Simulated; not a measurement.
# Zr2Ti3C5: further runs on a relaxed guess, part 2 of 4

Aim: for this structure of Zr2Ti3C5, compute bands, density of states and charges, tighten the relaxation and test it by its phonons.

DFT PBE, scalar-relativistic, plane waves, PAW. The steps go on from the part before.

## Step 3: Changed: mp_grid.grid [4, 4, 4], occupations.method tetrahedron, width left out

Input file input.yaml:

```yaml
crystal:
  lattice:
    - [1.591901403, 0.9190847035, 12.920130999]
    - [-1.591901403, 0.9190847035, 12.920130999]
    - [0.0, -1.8381694071, 12.920130999]
  atoms:
    - { symbol: Zr, position: [0.2025818773, 0.2025818773, 0.2025818773] }
    - { symbol: Zr, position: [0.7974181227, 0.7974181227, 0.7974181227] }
    - { symbol: Ti, position: [0.3965304563, 0.3965304563, 0.3965304563] }
    - { symbol: Ti, position: [0.0, 0.0, 0.0] }
    - { symbol: Ti, position: [0.6034695437, 0.6034695437, 0.6034695437] }
    - { symbol: C, position: [0.6982706596, 0.6982706596, 0.6982706596] }
    - { symbol: C, position: [0.3017293404, 0.3017293404, 0.3017293404] }
    - { symbol: C, position: [0.9052132573, 0.9052132573, 0.9052132573] }
    - { symbol: C, position: [0.5, 0.5, 0.5] }
    - { symbol: C, position: [0.0947867427, 0.0947867427, 0.0947867427] }
basis:
  ecutwfc: 420
kpoints:
  mp_grid: { grid: [4, 4, 4] }
hamiltonian:
  xc: pbe
scf:
  occupations: { method: tetrahedron }
output:
  forces: true
  eigenvalues: true
  stress: true
```

Command:

```sh
$ dft run input.yaml --threads 4 --pin off --max-ram 8192MiB --backend cpu --events-out ev --progress --plain --runs-dir out
```

The log of the run:

```text
Warning: output.forces, output.stress, relax.cell or npt_langevin: where a Kohn–Sham band that disperses or a degenerate level is filled in part under the method tetrahedron, the forces or the stress that this run publishes need not agree with its energy (scf.occupations.method in the input reference, under Limitations); prefer a smearing scheme for the forces or the stress
Warning: RAYON_NUM_THREADS=4 ignored (pool sized by the plan → 4); use --threads N
basis.fft_grid_basis auto: the FFT boxes are laid along the combinations [[1, 0, -1], [0, 1, -1], [0, 0, 1]] of the cell's own vectors, 3.184, 3.184 and 13.050 Å long. The dense box has 24×24×90 points. Along the cell's own vectors, as sized, it would have 90×90×90, 14.06 times as many. Of the 12 symmetry operations that the crystal satisfies within crystal.symmetry.tolerance (time reversal apart; of a slab, those that keep its plane) the dense box along the cell's own vectors carries 12, and the one as laid loses 8 of those. basis.fft_grid_basis: typed keeps the cell's own vectors: state it where this run's energies or levels are differenced outside the engine with another run's, or held beside a run that keeps those vectors.
band count auto-derived: 52 (N_el = 80.0; filled up to band 40; 50 by the electrons, moments and atoms)
Engine: dft, x86_64-unknown-linux-gnu
Pseudopotentials: kind: paw
Pseudopotential: Zr, paw, valence charge 12, recommended cutoff 420 eV (normal), Zr.paw
Pseudopotential: Ti, paw, valence charge 12, recommended cutoff 420 eV (normal), Ti.paw
Pseudopotential: C, paw, valence charge 4, recommended cutoff 420 eV (normal), C.paw
Functional definition: PBE
  parameter kappa = 0.804
  parameter beta = 0.06672455060314922
  exchange = pbe_x(kappa = kappa, mu = beta*pi^2/3)
  correlation = pbe_c(beta = beta)
Crystal: 10 atoms, lattice volume = 113.420 Å³
Basis set: ecut = 420 eV, 2263 PW (Γ), FFT grids on a1−a3, a2−a3, a3, exchange–correlation on 48×48×180 points (8 copies of the dense FFT grid, shifted against one another)
Bands: 52, of which v1, the nominal top of the filled ones, is band 40 counted from 1 (39 counted from 0)
Symmetry: 12 space group operations
Space group: R-3m (ITA 166), of the structure as read, at distance tolerance 4.8e-5 Å
k-points: 13 of 64
Non-local potential: Zr, projectors of the file, l = 0: 3, l = 1: 2, l = 2: 2, l = 3: 2
Non-local potential: Ti, projectors of the file, l = 0: 3, l = 1: 2, l = 2: 3, l = 3: 1
Non-local potential: C, projectors of the file, l = 0: 2, l = 1: 2, l = 2: 1
PAW form: soft (Blöchl's): semilocal exchange-correlation on the pseudo side does not see the compensation charge
PAW one-centre angular grid: Zr, 590 points (default); XC on 64 Gauss nodes
PAW one-centre angular grid: Ti, 590 points (default); XC on 64 Gauss nodes
PAW one-centre angular grid: C, 110 points (default); XC on 64 Gauss nodes
Initial density: superposition of atomic densities (neutral atoms: chi_scale 0, normalization atom), corrected by the library's trained network
Initial wavefunctions: pseudopotential atomic-orbital guess
Functional: x = pbe(κ = 0.804, μ = 0.2195149727645171), c = pbe(β = 0.06672455060314922)
SCF iter   1: F=—  HF=-17129.060407 eV  |F-HF|=—  |Δ(HF+E_count)|=         —  Δρ=5.20e-3  dr2=6.41e-2  ethr=1.77e-3  ⟨swp⟩=4.4  Hψ=2380  notcnv=0  defer=2
preconditioner: auto → Kerker (q_TF=auto, 2.574 Å⁻¹)  [metal: no gap  n_scr=40 (ndim 8)  ℏωp=22.1 eV  f_vac=0.000]
SCF iter   2: F=—  HF=-17129.057199 eV  |F-HF|=—  |Δ(HF+E_count)|=   3.21e-3  Δρ=2.65e-3  dr2=3.44e-2  ethr=8.02e-5  ⟨swp⟩=2.0  Hψ=999  notcnv=0  defer=37
SCF iter   3: F=—  HF=-17129.054000 eV  |F-HF|=—  |Δ(HF+E_count)|=   3.20e-3  Δρ=1.51e-3  dr2=1.00e-2  ethr=4.30e-5  ⟨swp⟩=2.0  Hψ=783  notcnv=0  defer=37
SCF iter   4: F=—  HF=-17129.053448 eV  |F-HF|=—  |Δ(HF+E_count)|=   5.52e-4  Δρ=5.01e-4  dr2=1.25e-3  ethr=1.25e-5  ⟨swp⟩=2.0  Hψ=897  notcnv=0  defer=37
SCF iter   5: F=—  HF=-17129.052854 eV  |F-HF|=—  |Δ(HF+E_count)|=   5.94e-4  Δρ=1.70e-4  dr2=8.45e-5  ethr=1.56e-6  ⟨swp⟩=2.0  Hψ=796  notcnv=0  defer=37
SCF iter   6: F=—  HF=-17129.052672 eV  |F-HF|=—  |Δ(HF+E_count)|=   1.83e-4  Δρ=1.21e-4  dr2=2.62e-5  ethr=1.06e-7  ⟨swp⟩=2.2  Hψ=1015  notcnv=0  defer=37
SCF iter   7: F=—  HF=-17129.052657 eV  |F-HF|=—  |Δ(HF+E_count)|=   1.46e-5  Δρ=3.45e-5  dr2=1.40e-6  ethr=3.28e-8  ⟨swp⟩=2.9  Hψ=961  notcnv=0  defer=37
SCF iter   8: F=—  HF=-17129.052645 eV  |F-HF|=—  |Δ(HF+E_count)|=   1.16e-5  Δρ=1.15e-5  dr2=1.61e-7  ethr=1.75e-9  ⟨swp⟩=2.5  Hψ=964  notcnv=0  defer=37
SCF iter   9: F=-17129.052640 eV  HF=-17129.052640 eV  |F-HF|=6.84e-9  |Δ(HF+E_count)|=   5.06e-6  Δρ=2.95e-6  dr2=1.27e-8  ethr=1.25e-10  ⟨swp⟩=6.2  Hψ=2113  notcnv=0
SCF 1 converged in 9 iterations: F = -17129.052640 eV  dr2 = 1.27e-8
SCF converged after 9 iterations
Stability not checked: this state was not tested for a lower state beside it, because cold or Methfessel-Paxton smearing, or corrected tetrahedra, fill the levels in a way that the test cannot read (fill_not_monotonic; see scf.lower_state_search)
Free energy (F): -17129.052640 eV
Harris-Foulkes:  -17129.052640 eV  (|F-HF|=6.84e-9)
Internal energy: -17129.037729 eV  (E = F + TS)
E sigma→0 (E₀):  -17129.052640 eV
Entropy (-TS):   -0.014911 eV (-1.491 meV/atom)
Fermi energy:    14.721308 eV
--- Per-component energies (eV) ---
  E_band       = -435.736347
  E_kinetic    = 1930.549508
  E_local      = -3694.705201  (includes V_loc(G=0)·N_el)
  E_nonlocal   = 304.992733
  E_hartree    = 1388.122127
  E_xc         = -864.590596
  E_vxc        = -1057.131314  (∫ρ·V_xc dr)
  E_paw        = -9539.253212  (= ΣΔE_a)
  E_vpaw       = -695.685417  (= ΣTr[D̂ρ^β])
  E_aug_tail   = 0.000470  (compensation charges beyond the density's cutoff)
  E_ewald      = -6654.153558
  E_smearing   = -0.014911  (= −TS)
  E_closure    = -0.000000  (closes the sum)
  Σ components = -17129.052640   (vs F -17129.052640, Δ=0.00e0)
--- Forces (eV/Å), atoms counted from 1 ---
  atom   1  Zr     0.00000000     0.00000000    -0.09538050
  atom   2  Zr     0.00000000    -0.00000000     0.09538050
  atom   3  Ti     0.00000000    -0.00000000     0.11178619
  atom   4  Ti    -0.00000000     0.00000000    -0.00000000
  atom   5  Ti     0.00000000     0.00000000    -0.11178619
  atom   6  C      0.00000000     0.00000000    -0.05665891
  atom   7  C      0.00000000    -0.00000000     0.05665891
  atom   8  C      0.00000000    -0.00000000     0.17639671
  atom   9  C     -0.00000000     0.00000000     0.00000000
  atom  10  C      0.00000000     0.00000000    -0.17639671
  max |Σ_I F_I| component: 2.78e-17 eV/Å
--- Stress (GPa, compression-positive) ---
        1.625537       0.000000       0.000000
        0.000000       1.625537       0.000000
        0.000000       0.000000      -3.347848
  P = ⅓ Tr σ = -0.0323 GPa (-0.323 kbar)
--- Band table (eV; the first three rows and the last of 13) ---
  k-point 0: bands = ["-42.0043", "-41.9660", "-41.9497", "-33.2066", "-33.1557", "-18.4435", "-18.2738", "-18.1257", "-18.1242", "-18.1242", "-18.0917", "-18.0917", "-18.0795", "-18.0795", "-11.6855", "-11.2206", "-10.8961", "-10.8961", "-10.8655", "-10.8655", "2.7108", "3.5992", "3.7426", "5.5491", "5.6839", "9.8078", "9.8122", "11.8572", "11.8572", "12.0614", "12.0614", "12.8252", "12.8258", "13.4412", "13.4412", "13.4971", "13.4971", "15.3639", "15.3639", "15.5256", "15.9727", "15.9727", "16.0251", "16.1438", "16.1438", "16.4002", "16.4002", "16.9271", "16.9271", "17.0754", "17.2203", "17.5998"]
  k-point 1: bands = ["-41.9837", "-41.9511", "-41.9405", "-33.1432", "-33.1051", "-18.3939", "-18.3160", "-18.2320", "-18.2226", "-18.1723", "-18.1671", "-18.1212", "-18.1199", "-18.0954", "-11.5620", "-11.4172", "-11.3172", "-11.1427", "-11.0215", "-10.9507", "3.7485", "4.3150", "4.6293", "5.2612", "5.5399", "10.2579", "10.6783", "11.1542", "11.2554", "11.9308", "12.0561", "12.1050", "12.2127", "12.4845", "12.8238", "12.8492", "13.3119", "13.6052", "13.6511", "14.1623", "14.5636", "15.8079", "16.1684", "16.3398", "16.9483", "17.1717", "17.3363", "17.5639", "17.6321", "17.7987", "18.3252", "18.4228"]
  k-point 2: bands = ["-41.9610", "-41.9361", "-41.9333", "-33.0746", "-33.0580", "-18.4326", "-18.3946", "-18.3497", "-18.2244", "-18.2184", "-18.2061", "-18.1505", "-18.1465", "-18.1150", "-11.8926", "-11.7919", "-11.3001", "-11.1479", "-11.1362", "-11.0415", "4.5030", "4.8508", "5.3287", "5.3744", "6.1995", "9.1071", "10.1606", "10.2512", "11.2852", "11.3803", "11.8125", "11.9903", "12.0916", "12.3954", "12.4688", "12.5077", "12.5337", "12.9169", "13.9733", "14.2890", "14.8923", "15.0749", "16.6256", "16.7379", "17.2577", "17.4777", "17.6071", "17.7064", "17.9695", "18.0150", "18.2283", "18.5679"]
  k-point 12: bands = ["-42.0043", "-41.9660", "-41.9497", "-33.2066", "-33.1557", "-18.4435", "-18.2737", "-18.1258", "-18.1242", "-18.1242", "-18.0917", "-18.0917", "-18.0795", "-18.0795", "-11.6855", "-11.2206", "-10.8961", "-10.8961", "-10.8655", "-10.8655", "2.8174", "3.1523", "4.5983", "4.6047", "6.1782", "9.1350", "11.2010", "11.2039", "11.7471", "11.7471", "12.4963", "12.4963", "12.6009", "12.6009", "14.4343", "14.4382", "14.5748", "14.5748", "14.7974", "14.7974", "15.4902", "15.4902", "16.0142", "16.0142", "16.4115", "16.8747", "16.9718", "16.9718", "17.2299", "17.2299", "17.6309", "17.7385"]
```

It took 4.1 s on 4 threads of Intel Xeon at 2.50GHz (Skylake/Cascade Lake), shared host; peak memory 0.53 GiB.

```csv
run,ending,energy change,pressure (GPa),gap (eV),force (eV/Å),cycles,time
step 2,converged,0,0.0,0.00,0.01,7,2.5 min
variant,converged,+15.5 meV/atom (σ→0),0.0,0.00,0.18,9,4.1 s
```

Changing the k-point mesh and smearing moves the energy by +15.5 meV/atom (σ→0 values), and the largest force goes from 0.01 to 0.18 eV/Å. More than one kind of setting changed, and this run alone doesn't tell their shares apart. The variant is not converged in its settings.

[end of part 2 of 4]
